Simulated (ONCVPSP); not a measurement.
**Pseudopotential generation for zinc: ONCV, PBE**

Do these settings give a usable potential? It is generated, then checked for transferability, scattering, ghosts and hardness.

Method: ONCVPSP 4.0.1, PBE, scalar-relativistic.

## 1. Settings

Typed settings, in words:

```
element                 : zinc (Zn, Z = 30)
type                    : optimised norm-conserving Vanderbilt (ONCV)
frozen core             : [Ne]
valence charge          : 20
reference configuration : 3s2 3p6 3d10 4s1 4p1
partial waves           : 3s+4s: rc 0.95 bohr, ncon 4, nbas 8, qcut 14.9 1/bohr, 2 projectors; 3p+4p: rc 1.00 bohr, ncon 4, nbas 7, qcut 13.7 1/bohr, 2 projectors; 3d: rc 0.85 bohr, ncon 4, nbas 9, qcut 21.8 1/bohr, 2 projectors, debl 3.4 Ha
local potential         : polynomial inside 0.70 bohr (lpopt 5, dvloc0 1 Ha)
core correction         : Teter function, fcfact 2.25, rcfact 1.45
```

An earlier all-electron run gives the scale for the radii.

All-electron outer shells of the reference configuration (PBE, scalar-relativistic, ld1.x):

```json
{"shell": "2s", "level (eV)": "-1160.46", "outermost node (bohr)": "0.07", "outermost maximum (bohr)": "0.19"}
{"shell": "2p", "level (eV)": "-1006.17", "outermost node (bohr)": "–", "outermost maximum (bohr)": "0.15"}
{"shell": "3s", "level (eV)": "-131.48", "outermost node (bohr)": "0.28", "outermost maximum (bohr)": "0.59"}
{"shell": "3p", "level (eV)": "-85.65", "outermost node (bohr)": "0.25", "outermost maximum (bohr)": "0.59"}
{"shell": "3d", "level (eV)": "-12.34", "outermost node (bohr)": "–", "outermost maximum (bohr)": "0.57"}
{"shell": "4s", "level (eV)": "-7.40", "outermost node (bohr)": "0.85", "outermost maximum (bohr)": "2.04"}
{"shell": "4p", "level (eV)": "-2.10", "outermost node (bohr)": "0.92", "outermost maximum (bohr)": "2.89"}
```

## 2. Generating the potential

Zn.dat reads:

```
# ATOM AND REFERENCE CONFIGURATION
# atsym  z   nc   nv     iexc    psfile
  Zn 30.00    3    5        4      upf
#
#   n    l    f
    1    0    2.00
    2    0    2.00
    2    1    6.00
    3    0    2.00
    3    1    6.00
    3    2   10.00
    4    0    1.00
    4    1    1.00
#
# PSEUDOPOTENTIAL AND OPTIMIZATION
# lmax
    2
#
#   l,   rc,      ep,       ncon, nbas, qcut
    0    0.95    0.00    4    8   14.90
    1    1.00    0.00    4    7   13.70
    2    0.85    0.00    4    9   21.80
#
# LOCAL POTENTIAL
# lloc, lpopt,  rc(5),   dvloc0
    4    5    0.70    1.00
#
# VANDERBILT-KLEINMAN-BYLANDER PROJECTORs
# l, nproj, debl
    0    2    3.00
    1    2    1.20
    2    2    3.40
#
# MODEL CORE CHARGE
# icmod, fcfact, rcfact
    3    2.25    1.45
#
# LOG DERIVATIVE ANALYSIS
# epsh1, epsh2, depsh
   -6.00    5.00    0.04
#
# OUTPUT GRID
# rlmax, drl
    6.00    0.01
#
# TEST CONFIGURATIONS
# ncnf
    4
# nvcnf
#   n    l    f
    5
    3    0    2.00
    3    1    6.00
    3    2   10.00
    4    0    2.00
    4    1    0.00
#
    5
    3    0    2.00
    3    1    6.00
    3    2   10.00
    4    0    1.00
    4    1    0.00
#
    5
    3    0    2.00
    3    1    6.00
    3    2   10.00
    4    0    0.00
    4    1    0.00
#
    5
    3    0    2.00
    3    1    6.00
    3    2    9.00
    4    0    0.00
    4    1    0.00
#
```

Launch:

```sh
oncvpsp.x < Zn.dat > Zn.out
```

What the program wrote to Zn.out (without the consistency checks and plot data):

```text
ONCVPSP  (Optimized Norm-Conservinng Vanderbilt PSeudopotential)
scalar-relativistic version 4.0.1

#   n    l    f        energy (Ha)
    1    0    2.00    -3.5014717E+02
    2    0    2.00    -4.2646294E+01
    2    1    6.00    -3.6976010E+01
    3    0    2.00    -4.8317274E+00
    3    1    6.00    -3.1477520E+00
    3    2   10.00    -4.5364362E-01
    4    0    1.00    -2.7200652E-01
    4    1    1.00    -7.7203441E-02

Reference configufation results
  iterations    35
  all-electron total energy (Ha)   -1.79583182D+03

Begin loop to  construct optimized pseudo wave functions
and semi-local pseudopoentials for all angular momenta

Calculating optimized projector #   1

 for l=   0

    Fraction of norm inside rc  0.859307
    Optimizing pswf for qcut=  14.91 a_B^-1,  ecut= 111.18 Ha
    Residual kinetic energy error=  1.40D-07 Ha

    Energy error per electron        Cutoff
         Ha          eV             Ha
         0.01000     0.27211       57.66
         0.00100     0.02721       72.93
         0.00010     0.00272       85.36
         0.00001     0.00027       95.35

Calculating optimized projector #   2

 for l=   0

    Fraction of norm inside rc  0.028115
    Optimizing pswf for qcut=  14.91 a_B^-1,  ecut= 111.18 Ha
    Residual kinetic energy error=  3.82D-08 Ha

    Energy error per electron        Cutoff
         Ha          eV             Ha
         0.01000     0.27211       39.79
         0.00100     0.02721       60.19
         0.00010     0.00272       76.14
         0.00001     0.00027       89.06

Calculating optimized projector #   1

 for l=   1

    Fraction of norm inside rc  0.849886
    Optimizing pswf for qcut=  13.71 a_B^-1,  ecut=  94.03 Ha
    Residual kinetic energy error=  7.29D-08 Ha

    Energy error per electron        Cutoff
         Ha          eV             Ha
         0.01000     0.27211       40.76
         0.00100     0.02721       52.04
         0.00010     0.00272       62.07
         0.00001     0.00027       70.82

Calculating optimized projector #   2

 for l=   1

    Fraction of norm inside rc  0.012061
    Optimizing pswf for qcut=  13.71 a_B^-1,  ecut=  94.03 Ha
    Residual kinetic energy error=  1.74D-08 Ha

    Energy error per electron        Cutoff
         Ha          eV             Ha
         0.01000     0.27211       22.61
         0.00100     0.02721       35.40
         0.00010     0.00272       46.70
         0.00001     0.00027       56.29

   Wellstate for l =  2  n =  5
     eigenvalue =   2.9464
     asymptotic potential =   3.4464
     half-point radius =  2.7551

Calculating optimized projector #   1

 for l=   2

    Fraction of norm inside rc  0.569861
    Optimizing pswf for qcut=  21.80 a_B^-1,  ecut= 237.62 Ha
    Residual kinetic energy error=  3.24D-07 Ha

    Energy error per electron        Cutoff
         Ha          eV             Ha
         0.01000     0.27211      126.38
         0.00100     0.02721      153.97
         0.00010     0.00272      177.18
         0.00001     0.00027      196.24

Calculating optimized projector #   2

 for l=   2

    Fraction of norm inside rc  0.051824
    Optimizing pswf for qcut=  21.80 a_B^-1,  ecut= 237.62 Ha
    Residual kinetic energy error=  7.39D-09 Ha

    Energy error per electron        Cutoff
         Ha          eV             Ha
         0.01000     0.27211      109.02
         0.00100     0.02721      142.11
         0.00010     0.00272      169.58
         0.00001     0.00027      191.62

Construct Vanderbilt / Kleinmman-Bylander projectors

B matrix Hermiticity error, ll=   0
   1   2    6.0872E-04

  Orthonormal projector coefficients  3.0452E+01  3.4346E+00

B matrix Hermiticity error, ll=   1
   1   2    2.3046E-04

  Orthonormal projector coefficients  9.4117E+00  1.4621E+00

B matrix Hermiticity error, ll=   2
   1   2   -4.4772E-04

  Orthonormal projector coefficients -2.1864E+01 -4.7986E+00

Model core correction analysis
  based on d2Exc/dn_idn_j

d2excae - all-electron derivatives

   -4.415994D-02   -4.102289D-02   -3.024267D-02   -2.011661D-03
   -6.988132D-04
   -4.102305D-02   -3.950728D-02   -2.986762D-02   -2.405285D-03
   -7.986731D-04
   -3.024301D-02   -2.986782D-02   -2.778299D-02   -6.735490D-03
   -2.557463D-03
   -2.011447D-03   -2.404878D-03   -6.734250D-03   -3.477902D-02
   -2.528900D-02
   -6.987942D-04   -7.985987D-04   -2.556288D-03   -2.528083D-02
   -3.070239D-02

d2excps - pseudofunction derivatives with no core correction

   -4.375371D-02   -4.176638D-02   -3.365536D-02   -2.020607D-03
   -7.301970D-04
   -4.176645D-02   -4.007749D-02   -3.301552D-02   -2.470862D-03
   -8.217597D-04
   -3.365557D-02   -3.301566D-02   -2.976707D-02   -6.925965D-03
   -2.631528D-03
   -2.020391D-03   -2.470453D-03   -6.924728D-03   -3.478217D-02
   -2.529154D-02
   -7.301746D-04   -8.216848D-04   -2.630354D-03   -2.528336D-02
   -3.070371D-02

rms 2nd derivative error    1.396247E-03

rmatch, rhocmatch    0.3264  106.7327

Teter function model core charge with specified parameters

d2excps - pseudofunction derivatives with core correction

   -4.238877D-02   -4.025919D-02   -3.225968D-02   -1.917769D-03
   -6.858120D-04
   -4.025931D-02   -3.856990D-02   -3.163280D-02   -2.361144D-03
   -7.780606D-04
   -3.225993D-02   -3.163294D-02   -2.847482D-02   -6.829341D-03
   -2.593132D-03
   -1.917548D-03   -2.360733D-03   -6.828103D-03   -3.477503D-02
   -2.528847D-02
   -6.857907D-04   -7.779852D-04   -2.591958D-03   -2.528030D-02
   -3.070249D-02

rms 2nd derivative error    8.960255E-04

Pseudoatom total energy -226.610480

Diagnostic tests using Vanderbilt-Kleinman-Bylander pseudopotentials
  1 or more projectors used as specified by nproj input data

   l    rcore       rmatch      e in        delta e   norm test  slope test

   0   0.9522510   0.9811634  -4.8317274  -0.0000054   1.0002518   1.0002639
   0   0.9522510   0.9811634  -0.2720065   0.0000143   1.0001154   1.0000940

   1   1.0049241   1.0354358  -3.1477520  -0.0000040   1.0002203   1.0002503
   1   1.0049241   1.0354358  -0.0772034   0.0000059   1.0001473   1.0001122

   2   0.8550427   0.8810036  -0.4536436  -0.0000075   1.0001649   1.0001548
   2   0.8550427   0.8810036   2.9463564  -0.0000482   1.0005122   1.0005122

 Testing for bound ghosts
   n   l    E NL Schr. Eq   E Basis Diag.   E Cutoff

   1   0       -4.831733       -4.831683    290.19
   2   0       -0.271992        0.171374    290.19

   2   1       -3.147756       -3.147605    220.92
   3   1       -0.077198        0.517752    220.92

   3   2       -0.453651       -0.421492    605.60

 Testing for highly-localized positive-energy ghosts
       l    <radius>/rc     E Basis Diag.   E Cutoff

Test configuration 0

   n   l     f        eae           eps        diff
   1   0  2.0000 -350.14717402
   2   0  2.0000  -42.64629352
   2   1  6.0000  -36.97601048
   3   0  2.0000   -4.83172740   -4.83173280   -5.40D-06
   3   1  6.0000   -3.14775197   -3.14775592   -3.96D-06
   3   2 10.0000   -0.45364362   -0.45365114   -7.51D-06
   4   0  1.0000   -0.27200652   -0.27199219    1.43D-05
   4   1  1.0000   -0.07720344   -0.07719753    5.91D-06

    Total energies and differences
      AE_ref= -1.79583182D+03  AE_tst= -1.79583182D+03  dif=  0.00D+00
      PS_ref= -2.26610480D+02  PS_tst= -2.26610480D+02  dif= -8.24D-13
      PSP excitation error=  8.24D-13

Test configuration 1

   n   l     f        eae           eps        diff
   1   0  2.0000 -350.06445616
   2   0  2.0000  -42.56792348
   2   1  6.0000  -36.89736575
   3   0  2.0000   -4.74920109   -4.74929347   -9.24D-05
   3   1  6.0000   -3.06498485   -3.06509439   -1.10D-04
   3   2 10.0000   -0.37265387   -0.37262887    2.50D-05
   4   0  2.0000   -0.21971926   -0.21971188    7.38D-06

    Total energies and differences
      AE_ref= -1.79583182D+03  AE_tst= -1.79601874D+03  dif= -1.87D-01
      PS_ref= -2.26610480D+02  PS_tst= -2.26797423D+02  dif= -1.87D-01
      PSP excitation error=  1.43D-05

Test configuration 2

   n   l     f        eae           eps        diff
   1   0  2.0000 -350.42135238
   2   0  2.0000  -42.91734076
   2   1  6.0000  -37.24740084
   3   0  2.0000   -5.10449800   -5.10441789    8.01D-05
   3   1  6.0000   -3.42081080   -3.42071254    9.83D-05
   3   2 10.0000   -0.72618666   -0.72620703   -2.04D-05
   4   0  1.0000   -0.51441851   -0.51438700    3.15D-05

    Total energies and differences
      AE_ref= -1.79583182D+03  AE_tst= -1.79565534D+03  dif=  1.76D-01
      PS_ref= -2.26610480D+02  PS_tst= -2.26434001D+02  dif=  1.76D-01
      PSP excitation error= -6.77D-06

Test configuration 3

   n   l     f        eae           eps        diff
   1   0  2.0000 -350.83756540
   2   0  2.0000  -43.32207430
   2   1  6.0000  -37.65307431
   3   0  2.0000   -5.51656336   -5.51623914    3.24D-04
   3   1  6.0000   -3.83325218   -3.83285407    3.98D-04
   3   2 10.0000   -1.13393886   -1.13402859   -8.97D-05

    Total energies and differences
      AE_ref= -1.79583182D+03  AE_tst= -1.79497759D+03  dif=  8.54D-01
      PS_ref= -2.26610480D+02  PS_tst= -2.25756234D+02  dif=  8.54D-01
      PSP excitation error= -2.12D-05

Test configuration 4

psatom: WARNING lschvkbb convergence error n,l,iter=   3   1   3
ea(ii),et,emin,emax -7.719753E-02 -8.491728E-02 -8.491728E-02 -8.491728E-02
run_config: WARNING for fully non-local PS atom, stg. 1
 WARNING no output for configuration 5
```

Run time: 3.3 s. Hardware: 1 thread, shared host.

All-electron and pseudo partial waves u(r) = r·R(r), from the program's wave files:

```csv
r (bohr),3d AE,3d PS,3p AE,3p PS
0.050,0.0240,0.0067,-0.3580,0.0260
0.100,0.1229,0.0499,-0.6507,0.1013
0.150,0.2756,0.1509,-0.6154,0.2186
0.200,0.4460,0.3080,-0.3537,0.3669
0.250,0.6077,0.4993,0.0037,0.5328
0.300,0.7463,0.6919,0.3638,0.7025
0.350,0.8567,0.8561,0.6772,0.8627
0.400,0.9381,0.9732,0.9224,1.0024
0.450,0.9932,1.0413,1.0976,1.1142
0.500,1.0250,1.0683,1.2074,1.1931
0.550,1.0379,1.0680,1.2632,1.2385
0.600,1.0359,1.0525,1.2763,1.2526
0.650,1.0224,1.0294,1.2566,1.2386
0.700,1.0005,1.0027,1.2139,1.2023
0.750,0.9728,0.9731,1.1556,1.1491
0.800,0.9411,0.9410,1.0875,1.0844
0.850,0.9068,0.9067,1.0140,1.0127
0.900,0.8711,0.8710,0.9385,0.9381
0.950,0.8349,0.8347,0.8634,0.8632
1.000,0.7986,0.7985,0.7903,0.7901
1.050,0.7628,0.7626,0.7204,0.7202
1.100,0.7277,0.7276,0.6543,0.6542
1.150,0.6937,0.6935,0.5926,0.5925
1.200,0.6607,0.6606,0.5353,0.5352
1.250,0.6290,0.6289,0.4825,0.4824
1.300,0.5986,0.5985,0.4340,0.4339
```

Densities times 4π (e/bohr³); a dash where the program caps the true core:

```csv
r (bohr),pseudo valence,true core,model core
0.050,5.635,–,231.8
0.150,28.65,–,174.2
0.250,76.46,398.2,96.85
0.350,108.9,69.82,38.25
0.450,103.8,10.97,9.88
0.550,79.7,1.654,1.382
0.650,55.06,0.2439,0.05018
0.750,35.96,0.03593,0.003302
0.850,22.73,0.005293,0.00247
0.950,14.22,0.0007873,4.16e-06
1.050,8.954,0.0001183,0.0002203
1.150,5.741,1.795e-05,1.579e-05
1.250,3.772,2.735e-06,2.015e-05
```

## 3. The configuration tests of the same run

1 test gave no usable energy difference (3s2 3p6 3d9 4s0 4p0).

Energies count from the reference configuration 3s2 3p6 3d10 4s1 4p1; the error is all-electron less pseudo.

```tsv
valence configuration	charge	ΔE all-electron (eV)	error AE − PS (meV)
3s2 3p6 3d10 4s2 4p0	0	-5.087	+0.4
3s2 3p6 3d10 4s1 4p0	+1	4.802	-0.2
3s2 3p6 3d10 4s0 4p0	+2	23.245	-0.6
```

## 4. Scattering by logarithmic derivatives

Taken from the files of the generation run. The phase is arctan(r·R′/R) of the radial function R, unwrapped, with energies in Ha. A pole is an energy at which the radial function vanishes at the test radius. The pseudo phase is shifted by a multiple of π to meet the all-electron one at the reference energy. Levels narrower than the energy grid can be missing from the poles. The last column is the largest difference on the grid between −0.5 and +0.5 Ha.

```tsv
channel	radius (bohr)	reference (Ha)	poles AE	poles PS	window around the reference with phases within 0.05 rad (Ha)	largest difference near zero (rad)
s	0.96	-0.27	-2.53	-2.53	the whole range	0.000
p	1.02	-0.08	-1.28	-1.28	the whole range	0.000
d	0.87	-0.45	2.94	2.94	the whole range	0.000
```

Phases (rad) along the scan:

```csv
E (Ha),s AE,s PS,p AE,p PS
-5.96,2.333,2.333,0.705,0.705
-5.40,2.060,2.060,0.420,0.420
-4.84,1.887,1.887,-0.045,-0.045
-4.28,1.772,1.772,-0.595,-0.595
-3.72,1.689,1.689,-0.994,-0.994
-3.16,1.627,1.627,-1.232,-1.232
-2.60,1.577,1.577,-1.378,-1.378
-2.04,1.534,1.534,-1.476,-1.476
-1.48,1.497,1.497,-1.549,-1.549
-0.92,1.463,1.463,-1.607,-1.607
-0.36,1.431,1.431,-1.656,-1.656
0.20,1.399,1.399,-1.701,-1.701
0.76,1.366,1.366,-1.744,-1.744
1.32,1.331,1.331,-1.788,-1.788
1.88,1.294,1.294,-1.834,-1.834
2.44,1.252,1.252,-1.886,-1.886
3.00,1.203,1.203,-1.947,-1.947
3.56,1.145,1.145,-2.022,-2.022
4.12,1.073,1.073,-2.118,-2.118
4.68,0.982,0.982,-2.247,-2.247
```

## 5. Convergence and ghost test

Read off the output, the cutoffs (Ha) at which the residual kinetic energy of the hardest occupied pseudo-wave falls to 1 and 0.1 mHa per electron: 154 Ha and 177 Ha.

The program's own ghost test: no bound ghost flagged; no localised positive-energy state flagged.

Cutoff (Ha) at which the first wave of each channel reaches a given error (Ha per electron):

```csv
error,s,p,d
1.0e-02,57.7,40.8,126.4
3.2e-03,65.9,46.5,140.7
1.0e-03,72.9,52.0,154.0
3.2e-04,79.9,57.2,166.6
1.0e-04,85.4,62.1,177.2
3.2e-05,90.9,66.6,187.2
1.0e-05,95.3,70.8,196.2
```

## 6. What came out

| quantity | value |
| --- | --- |
| cutoffs for 1 and 0.1 mHa per electron, occupied waves | 154 Ha and 177 Ha |
| bound ghosts | none found |
| GHOST(+) flags | none at low energy |
| largest test error (AE − PS) | -0.6 meV, for 3s2 3p6 3d10 4s0 4p0 (1 test unsolved) |
| largest phase difference near zero energy, channels read | 0.000 rad |
| rms error of d²Exc/dn², without and with the model core | 1.40 and 0.90 mHa |

By total energies transferability is very good where solved: the largest error is 0.6 meV on 23.2 eV, for 3s2 3p6 3d10 4s0 4p0. Of the tests 1 gave no usable energy difference, which is a warning in itself. It counts as very hard, with 154 Ha needed at the looser tolerance. At the looser tolerance the 3d wave is the slowest; 3s needs 73 Ha. It is free of bound ghosts as far as tested. Near zero energy the phases of the channels with partial waves agree within 0.001 rad.
